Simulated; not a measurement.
# GaPdC4N4: one candidate of a structure search, part 2 of 2

Aim: relax a trial structure of GaPdC4N4 and see where it ends.

DFT PBE, scalar-relativistic, plane waves, PAW. The steps go on from the part before.

### 5 Full relaxation

The end of the coarse run is made exact in the group found at a tolerance of 0.06 Å and reduced to its primitive cell.

The input, input.yaml:

```yaml
crystal:
  lattice:
    - [5.8909259975, 0.0, 0.0]
    - [0.0, 5.8909259975, 0.0]
    - [0.0, 0.0, 5.8909259975]
  atoms:
    - { symbol: Ga, position: [0.5, 0.5, 0.5] }
    - { symbol: Pd, position: [0.0, 0.0, 0.0], spin: 0.49 }
    - { symbol: C, position: [0.2002138931, 0.2002138931, 0.2002138931] }
    - { symbol: C, position: [0.2002138931, 0.7997861069, 0.7997861069] }
    - { symbol: C, position: [0.7997861069, 0.2002138931, 0.7997861069] }
    - { symbol: C, position: [0.7997861069, 0.7997861069, 0.2002138931] }
    - { symbol: "N", position: [0.315422486, 0.315422486, 0.315422486] }
    - { symbol: "N", position: [0.315422486, 0.684577514, 0.684577514] }
    - { symbol: "N", position: [0.684577514, 0.315422486, 0.684577514] }
    - { symbol: "N", position: [0.684577514, 0.684577514, 0.315422486] }
basis:
  ecutwfc: 420
kpoints:
  mp_grid: { grid: [6, 6, 6] }
hamiltonian:
  xc: pbe
scf:
  occupations: { method: gaussian, width: 0.1 }
output:
  forces: true
  stress: true
  eigenvalues: true
  populations: true
magnetization:
  spin_polarized: true
relax:
  adjacent_minimum: "off"
  f_tol: 0.01
  max_steps: 80
  cell: { stress_tol: 0.05 }
```

The run is started by

```
$ dft run input.yaml --threads 1 --pin off --max-ram 2560MiB --backend cpu --events-out ev --progress --plain --runs-dir out
```

Output:

```text
Warning: RAYON_NUM_THREADS=1 ignored (pool sized by the plan → 1); use --threads N
Engine: dft, x86_64-unknown-linux-gnu
Pseudopotentials: kind: paw
Pseudopotential: Ga, paw, valence charge 13, recommended cutoff 420 eV (normal), Ga.paw
Pseudopotential: Pd, paw, valence charge 18, recommended cutoff 420 eV (normal), Pd.paw
Pseudopotential: C, paw, valence charge 4, recommended cutoff 420 eV (normal), C.paw
Pseudopotential: N, paw, valence charge 5, recommended cutoff 420 eV (normal), N.paw
Functional definition: PBE
  parameter kappa = 0.804
  parameter beta = 0.06672455060314922
  exchange = pbe_x(kappa = kappa, mu = beta*pi^2/3)
  correlation = pbe_c(beta = beta)
Crystal: 10 atoms, lattice volume = 204.433 Å³
Basis set: ecut = 420 eV, 3911 PW (Γ), exchange–correlation on 80×80×80 points (8 copies of the dense FFT grid, shifted against one another)
Bands: 44, of which v1, the nominal top of the filled ones, is band 34 counted from 1 (33 counted from 0)
Symmetry: 24 space group operations
Space group: P-43m (ITA 215), of the structure as read, at distance tolerance 5.9e-5 Å
Magnetic group: BNS 215.70 (UNI 1572), of the structure as read, at distance tolerance 5.9e-5 Å
k-points: 20 of 216 (time reversal used)
Non-local potential: Ga, projectors of the file, l = 0: 2, l = 1: 2, l = 2: 3, l = 3: 1
Non-local potential: Pd, projectors of the file, l = 0: 2, l = 1: 2, l = 2: 2, l = 3: 1
Non-local potential: C, projectors of the file, l = 0: 2, l = 1: 2, l = 2: 1
Non-local potential: N, projectors of the file, l = 0: 2, l = 1: 2, l = 2: 1
PAW form: soft (Blöchl's): semilocal exchange-correlation on the pseudo side does not see the compensation charge
PAW one-centre angular grid: Ga, 590 points (default); XC on 64 Gauss nodes
PAW one-centre angular grid: Pd, 590 points (default); XC on 64 Gauss nodes
PAW one-centre angular grid: C, 110 points (default); XC on 64 Gauss nodes
PAW one-centre angular grid: N, 110 points (default); XC on 64 Gauss nodes
Initial density: superposition of atomic densities (chi_scale 0.1, normalization cell, long waves kept (reshape's long-wave potential 0.07 eV rms))
Starting moments: Σ|m| = 0.49 μB on 1 of 10 sites
Initial wavefunctions: pseudopotential atomic-orbital guess
Functional: x = pbe(κ = 0.804, μ = 0.2195149727645171), c = pbe(β = 0.06672455060314922)
SCF iter   1: F=—  HF=-13297.001086 eV  |F-HF|=—  |Δ(HF+E_count)|=         —  Δρ=5.59e-2 (↑5.46e-2 ↓5.59e-2)  dr2=2.58e1  dr2_m=4.13e-2  M=0.973 μB ∫|m|=0.973 μB  β_m=1.00  ethr=3.10e-3  ⟨swp⟩=6.2  Hψ=7744  notcnv=0
preconditioner: auto → none  [metal: Δε(μ)=0.001 eV  Ē_g=13.169 eV  σ=0.100 eV  W_gap=0.01  n_scr=32 (ndim 8)  ℏωp=19.9 eV  f_vac=0.241  D(μ)=12.61/eV (n_scr^D=122)  sad-step TF]
SCF iter   2: F=—  HF=-13293.100821 eV  |F-HF|=—  |Δ(HF+E_count)|=    3.90e0  Δρ=3.04e-2 (↑3.04e-2 ↓2.93e-2)  dr2=5.30e0  dr2_m=2.90e-3  M=1.000 μB ∫|m|=1.001 μB  β_m=0.30  ethr=3.10e-3  ⟨swp⟩=3.0  Hψ=4090  notcnv=0  defer=40
SCF iter   3: F=—  HF=-13291.785980 eV  |F-HF|=—  |Δ(HF+E_count)|=    1.31e0  Δρ=1.87e-2 (↑1.87e-2 ↓1.82e-2)  dr2=3.08e0  dr2_m=7.03e-4  M=1.000 μB ∫|m|=1.001 μB  β_m=0.30  ethr=3.10e-3  ⟨swp⟩=2.8  Hψ=3783  notcnv=0  defer=40
SCF iter   4: F=—  HF=-13291.232716 eV  |F-HF|=—  |Δ(HF+E_count)|=   5.53e-1  Δρ=6.46e-3 (↑6.46e-3 ↓6.21e-3)  dr2=1.43e-1  dr2_m=2.17e-3  M=1.000 μB ∫|m|=1.001 μB  β_m=0.30  ethr=3.10e-3  ⟨swp⟩=2.1  Hψ=2864  notcnv=0  defer=42
SCF iter   5: F=—  HF=-13291.215423 eV  |F-HF|=—  |Δ(HF+E_count)|=   1.73e-2  Δρ=3.04e-3 (↑2.24e-3 ↓3.04e-3)  dr2=3.35e-2  dr2_m=2.00e-3  M=1.000 μB ∫|m|=1.001 μB  β_m=0.30  ethr=2.14e-4  ⟨swp⟩=2.0  Hψ=3593  notcnv=0  defer=74
SCF iter   6: F=—  HF=-13291.217774 eV  |F-HF|=—  |Δ(HF+E_count)|=   2.35e-3  Δρ=1.48e-3 (↑7.81e-4 ↓1.48e-3)  dr2=7.99e-3  dr2_m=1.05e-3  M=1.000 μB ∫|m|=1.001 μB  β_m=0.30  ethr=4.99e-5  ⟨swp⟩=2.2  Hψ=3017  notcnv=0  defer=74
SCF iter   7: F=—  HF=-13291.219357 eV  |F-HF|=—  |Δ(HF+E_count)|=   1.58e-3  Δρ=8.36e-4 (↑8.36e-4 ↓4.49e-4)  dr2=2.13e-3  dr2_m=4.58e-4  M=1.000 μB ∫|m|=1.001 μB  β_m=1.00  ethr=1.19e-5  ⟨swp⟩=2.2  Hψ=2412  notcnv=0  defer=74
SCF iter   8: F=—  HF=-13291.219594 eV  |F-HF|=—  |Δ(HF+E_count)|=   2.37e-4  Δρ=1.69e-4 (↑1.69e-4 ↓1.17e-4)  dr2=4.36e-5  dr2_m=2.28e-5  M=1.000 μB ∫|m|=1.001 μB  β_m=0.30  ethr=3.18e-6  ⟨swp⟩=2.0  Hψ=2355  notcnv=0  defer=74
SCF iter   9: F=—  HF=-13291.219663 eV  |F-HF|=—  |Δ(HF+E_count)|=   6.92e-5  Δρ=1.11e-4 (↑9.84e-5 ↓1.11e-4)  dr2=1.01e-5  dr2_m=1.55e-5  M=1.000 μB ∫|m|=1.001 μB  β_m=0.30  ethr=6.51e-8  ⟨swp⟩=2.1  Hψ=2609  notcnv=0  defer=74
Mixer restart at iter 9: flushing history
spin-set hold released at iteration 9 (site moments contracting): the magnetisation degrees of freedom join the quasi-Newton model from the next iteration; the mixer history was flushed
SCF iter  10: F=—  HF=-13291.219847 eV  |F-HF|=—  |Δ(HF+E_count)|=   1.84e-4  Δρ=8.32e-5 (↑8.32e-5 ↓7.16e-5)  dr2=4.65e-6  dr2_m=9.04e-6  M=1.000 μB ∫|m|=1.001 μB  β_m=0.59  ethr=1.51e-8  ⟨swp⟩=2.1  Hψ=2377  notcnv=0  defer=74
SCF iter  11: F=—  HF=-13291.219914 eV  |F-HF|=—  |Δ(HF+E_count)|=   6.66e-5  Δρ=1.45e-4 (↑1.02e-4 ↓1.45e-4)  dr2=2.06e-4  dr2_m=2.21e-6  M=1.000 μB ∫|m|=1.001 μB  β_m=0.31  ethr=6.95e-9  ⟨swp⟩=3.0  Hψ=3720  notcnv=0  defer=74  recentre
SCF iter  12: F=—  HF=-13291.219884 eV  |F-HF|=—  |Δ(HF+E_count)|=   3.04e-5  Δρ=2.80e-5 (↑2.43e-5 ↓2.80e-5)  dr2=2.60e-7  dr2_m=1.19e-6  M=1.000 μB ∫|m|=1.001 μB  β_m=0.45  ethr=6.95e-9  ⟨swp⟩=3.0  Hψ=3719  notcnv=0  defer=74
SCF iter  13: F=—  HF=-13291.219886 eV  |F-HF|=—  |Δ(HF+E_count)|=   2.04e-6  Δρ=1.09e-5 (↑1.09e-5 ↓4.98e-6)  dr2=2.29e-7  dr2_m=9.65e-8  M=1.000 μB ∫|m|=1.001 μB  β_m=0.45  ethr=1.49e-10  ⟨swp⟩=12.8  Hψ=8533  notcnv=0
SCF iter  14: F=—  HF=-13291.219886 eV  |F-HF|=—  |Δ(HF+E_count)|=   2.81e-8  Δρ=3.90e-6 (↑2.60e-6 ↓3.90e-6)  dr2=9.67e-9  dr2_m=1.90e-8  M=1.000 μB ∫|m|=1.001 μB  β_m=0.55  ethr=1.49e-10  ⟨swp⟩=2.7  Hψ=5982  notcnv=0
SCF iter  15: F=—  HF=-13291.219886 eV  |F-HF|=—  |Δ(HF+E_count)|=   1.51e-8  Δρ=1.34e-6 (↑1.34e-6 ↓9.82e-7)  dr2=4.67e-10  dr2_m=2.48e-9  M=1.000 μB ∫|m|=1.001 μB  β_m=0.67  ethr=1.44e-11  ⟨swp⟩=3.5  Hψ=4706  notcnv=0
SCF iter  16: F=-13291.219886 eV  HF=-13291.219886 eV  |F-HF|=2.56e-10  |Δ(HF+E_count)|=   2.80e-9  Δρ=4.82e-7 (↑4.82e-7 ↓4.70e-7)  dr2=1.51e-11  dr2_m=4.19e-10  M=1.000 μB ∫|m|=1.001 μB  ethr=1.00e-12  ⟨swp⟩=3.0  Hψ=3953  notcnv=0
SCF 1 converged in 16 iterations: F = -13291.219886 eV  dr2 = 1.51e-11
relax step   1: F+E_penalty+E_count = -13291.21988561 eV  Δ(F+E_penalty+E_count) = +0.000e0 eV  max|allowed force component| = 1.116e-2 eV/Å  Δτ_max = 0.0000 Å  P = +0.096 GPa  Ω = 204.433 Å³  (16 SCF iters, dr2 threshold 1.00e-7 eV, accepted)
[... 17 lines left out ...]
relax step   2: F+E_penalty+E_count = -13291.21960493 eV  Δ(F+E_penalty+E_count) = +2.807e-4 eV  max|allowed force component| = 8.977e-3 eV/Å  Δτ_max = 0.0009 Å  P = +0.034 GPa  Ω = 204.669 Å³  energy of the carried Pulay correction = -4.419e-4 eV  (8 SCF iters, dr2 threshold 2.30e-8 eV, accepted)
[... 11 lines left out ...]
relax step   3: F+E_penalty+E_count = -13291.22032093 eV  Δ(F+E_penalty+E_count) = -7.160e-4 eV  max|allowed force component| = 9.022e-3 eV/Å  Δτ_max = 0.0000 Å  P = +0.038 GPa  Ω = 204.669 Å³  stress off target by 3.75e-2 GPa  SCF on the basis re-selected at this cell (its energy is not comparable with the rows above)  (6 SCF iters)
basis re-selected at this cell: Δ(F+E_penalty+E_count) = -7.160e-4 eV, ΔP = +0.003 GPa vs the last step (what re-selecting the basis moved, of the pressure what is left beyond the Pulay correction that the steps carried, after the strain that the cell walked since its last selection, with what the two solves' SCF thresholds leave and, on support functions, any second-order correction that the steps lacked; it is no measure of the basis error at this ecutwfc). This SCF's stress stands 3.75e-2 GPa from its target on what of the cell is left free (relax.cell.stress_tol is 5.00e-2 GPa) and its largest allowed force component is 9.02e-3 eV/Å (relax.f_tol is 1.00e-2 eV/Å): within both
SCF converged after 6 iterations
Magnetization: 1.0000 μB (34.0000 up, 33.0000 down)
Absolute magnetization: 1.0012 μB (∫|ρ↑−ρ↓|, with the PAW one-centre terms)
Spin contamination: 0.0019 ħ² per cell (⟨S²⟩ above its minimum at these occupations)
Per-site moments (μB) at R_I (Å): [(0.0011090210822238492, 0.7769304355094403), (0.44632561067391985, 0.84338897555916), (0.014412829948492528, 0.4849391461499264), (0.014412829948492556, 0.48493914614992667), (0.014412829948492542, 0.48493914614992667), (0.014412829948492587, 0.48493914614992667), (0.01213256130545649, 0.4849391461499264), (0.012132561305456502, 0.48493914614992667), (0.012132561305456526, 0.48493914614992667), (0.012132561305456485, 0.48493914614992667)]
Free energy (F): -13291.220321 eV
Harris-Foulkes:  -13291.220321 eV  (|F-HF|=0.00e0)
Internal energy: -13291.165976 eV  (E = F + TS)
E sigma→0 (E₀):  -13291.193149 eV
Entropy (-TS):   -0.054345 eV (-5.434 meV/atom)
Fermi energy:    1.312489 eV
--- Per-component energies (eV) ---
  E_band       = -855.552152
  E_kinetic    = 1476.729728
  E_local      = -8916.661692  (includes V_loc(G=0)·N_el)
  E_nonlocal   = 947.713806
  E_hartree    = 3639.201174
  E_xc         = -652.570325
  E_vxc        = -788.807188  (∫ρ·V_xc dr)
  E_paw        = -6650.930352  (= ΣΔE_a)
  E_vpaw       = -852.929831  (= ΣTr[D̂ρ^β])
  E_aug_tail   = 0.000451  (compensation charges beyond the density's cutoff)
  E_ewald      = -3134.648766
  E_smearing   = -0.054345  (= −TS)
  E_closure    = 0.000000  (closes the sum)
  Σ components = -13291.220321   (vs F -13291.220321, Δ=0.00e0)
--- Forces (eV/Å), atoms counted from 1 ---
  atom   1  Ga     0.00000000     0.00000000     0.00000000
  atom   2  Pd    -0.00000000     0.00000000    -0.00000000
  atom   3  C      0.00902215     0.00902215     0.00902215
  atom   4  C      0.00902215    -0.00902215    -0.00902215
  atom   5  C     -0.00902215     0.00902215    -0.00902215
  atom   6  C     -0.00902215    -0.00902215     0.00902215
  atom   7  N     -0.00308994    -0.00308994    -0.00308994
  atom   8  N     -0.00308994     0.00308994     0.00308994
  atom   9  N      0.00308994    -0.00308994     0.00308994
  atom  10  N      0.00308994     0.00308994    -0.00308994
  max |Σ_I F_I| component: 9.28e-17 eV/Å
--- Stress (GPa, compression-positive) ---
        0.037522       0.000000      -0.000000
        0.000000       0.037522      -0.000000
       -0.000000      -0.000000       0.037522
  P = ⅓ Tr σ = 0.0375 GPa (0.375 kbar)
--- Band table (eV; the first three rows and the last of 40) ---
  k-point 0 ↑: bands = ["-83.2529", "-48.9574", "-48.9574", "-48.9574", "-16.6723", "-16.5102", "-16.5102", "-16.5102", "-13.8656", "-13.8656", "-13.8656", "-13.7234", "-13.7234", "-9.1057", "-6.2620", "-6.2620", "-6.2620", "-4.6900", "-3.9566", "-3.9566", "-3.9566", "-3.1986", "-3.1986", "-2.3867", "-2.3867", "-2.3867", "-2.3318", "-2.3318", "-2.3318", "-0.8115", "-0.8115", "0.6988", "0.6988", "0.6988", "5.1297", "5.1297", "5.1297", "5.7848", "5.7848", "6.4310", "6.4310", "6.4310", "6.5511", "6.8403"]
[... 3 lines left out ...]
--- Relaxed structure (2 steps of the walk, 2 accepted, 1 SCFs on fresh bases) ---
  F+E_penalty+E_count = -13291.22032093 eV   max|allowed force component| = 9.022e-3 eV/Å   (the final SCF, on the basis selected at the relaxed cell)
  cell:  # Å, volume = 204.6692 Å³
    - [5.893195610782447, 9.228414316855503e-35, 0.0]
    - [9.228414316855503e-35, 5.893195610782447, 3.5308715647099323e-34]
    - [0.0, 3.5308715647099323e-34, 5.893195610782447]
  atoms:
    - { symbol: Ga, position: [0.5, 0.5, 0.5] }
    - { symbol: Pd, position: [-9.202306843996918e-22, -9.202306843997095e-22, 9.202306843997175e-22] }
    - { symbol: C, position: [0.20030531942676144, 0.20030531942676144, 0.20030531942676144] }
    - { symbol: C, position: [0.20030531942676144, 0.7996946805732386, 0.7996946805732386] }
    - { symbol: C, position: [0.7996946805732386, 0.20030531942676144, 0.7996946805732386] }
    - { symbol: C, position: [0.7996946805732386, 0.7996946805732386, 0.20030531942676144] }
    - { symbol: N, position: [0.3154786183280207, 0.3154786183280207, 0.3154786183280207] }
    - { symbol: N, position: [0.3154786183280207, 0.6845213816719792, 0.6845213816719792] }
    - { symbol: N, position: [0.6845213816719792, 0.3154786183280207, 0.6845213816719792] }
    - { symbol: N, position: [0.6845213816719792, 0.6845213816719792, 0.3154786183280207] }
--- Löwdin populations: 10 sites ---
  site symbol       q [e]    m [muB]
     0     Ga     12.1290     0.0120
     1     Pd     16.7313     0.5284
     2      C      4.1443     0.0845
     3      C      4.1443     0.0845
     4      C      4.1443     0.0845
     5      C      4.1443     0.0845
     6      N      5.2375     0.0226
     7      N      5.2375     0.0226
     8      N      5.2375     0.0226
     9      N      5.2375     0.0226
  spilling = 0.009138 (of n_electrons = 67.000000)
```

Run time: 61 s. Hardware: 1 thread of Intel Xeon 6975P-C (Granite Rapids), shared host; peak memory 0.62 GiB.

The steps of the relaxation:

| step | energy from step 1 (eV/cell) | largest force component (eV/Å) | pressure (GPa) | volume (Å³) |
| --- | --- | --- | --- | --- |
| 1 | 0.0000 | 0.0112 | 0.10 | 204.43 |
| 2 | 0.0003 | 0.0090 | 0.03 | 204.67 |
| 3 | -0.0004 | 0.0090 | 0.04 | 204.67 |

Step 1 is the start. Step 3 repeats the geometry before it on a plane-wave basis chosen anew for that cell, so its energy need not be comparable with the rows above.

|  | before | after | change |
| --- | --- | --- | --- |
| a (Å) | 5.891 | 5.893 | 0.0 % |
| b (Å) | 5.891 | 5.893 | 0.0 % |
| c (Å) | 5.891 | 5.893 | 0.0 % |
| volume (Å³/atom) | 20.44 | 20.47 | +0.1 % |
| shortest distance (Å) | 1.176 | 1.176 | 0.0 % |
| space group (0.01 Å) | P-43m | P-43m | same |

The run keeps the 24 symmetry operations of the start, so it could not have lowered the symmetry.

By site:

| atom | moment in the atom's sphere (μB) | Löwdin electrons |
| --- | --- | --- |
| Ga1 | 0.00 | 12.13 |
| Pd2 | 0.45 | 16.73 |
| C3 | 0.01 | 4.14 |
| C4 | 0.01 | 4.14 |
| C5 | 0.01 | 4.14 |
| C6 | 0.01 | 4.14 |
| N7 | 0.01 | 5.24 |
| N8 | 0.01 | 5.24 |
| N9 | 0.01 | 5.24 |
| N10 | 0.01 | 5.24 |

The Löwdin counts miss 0.61 of the 67 electrons, which the atomic orbitals do not span, so they are no charges.

### 6 What came out

This closing draws on all 2 parts. Changes of volume or cell count from the first structure of part 1.

| quantity | value |
| --- | --- |
| symmetry at the end (tolerance 0.05 Å) | space group P-43m (No. 215) |
| conventional cell | a = 5.893 Å, b = 5.893 Å, c = 5.893 Å, α = 90.00°, β = 90.00°, γ = 90.00° |
| volume | 20.47 Å³/atom |
| energy over the elements (uncorrected; H, N, O, F and Cl as molecules) | +0.45 eV/atom |
| gap on the mesh | none (metal) |
| total moment | 1.00 μB/cell |

In words: The space group P-43m (No. 215) is kept, and the volume per atom grows by 0.6 % from the first guess. The formation energy is positive, so the separate elements lie lower. No finished test with a distortion of lower symmetry is shown, so the end may be a saddle point. Other magnetic orders were not searched.
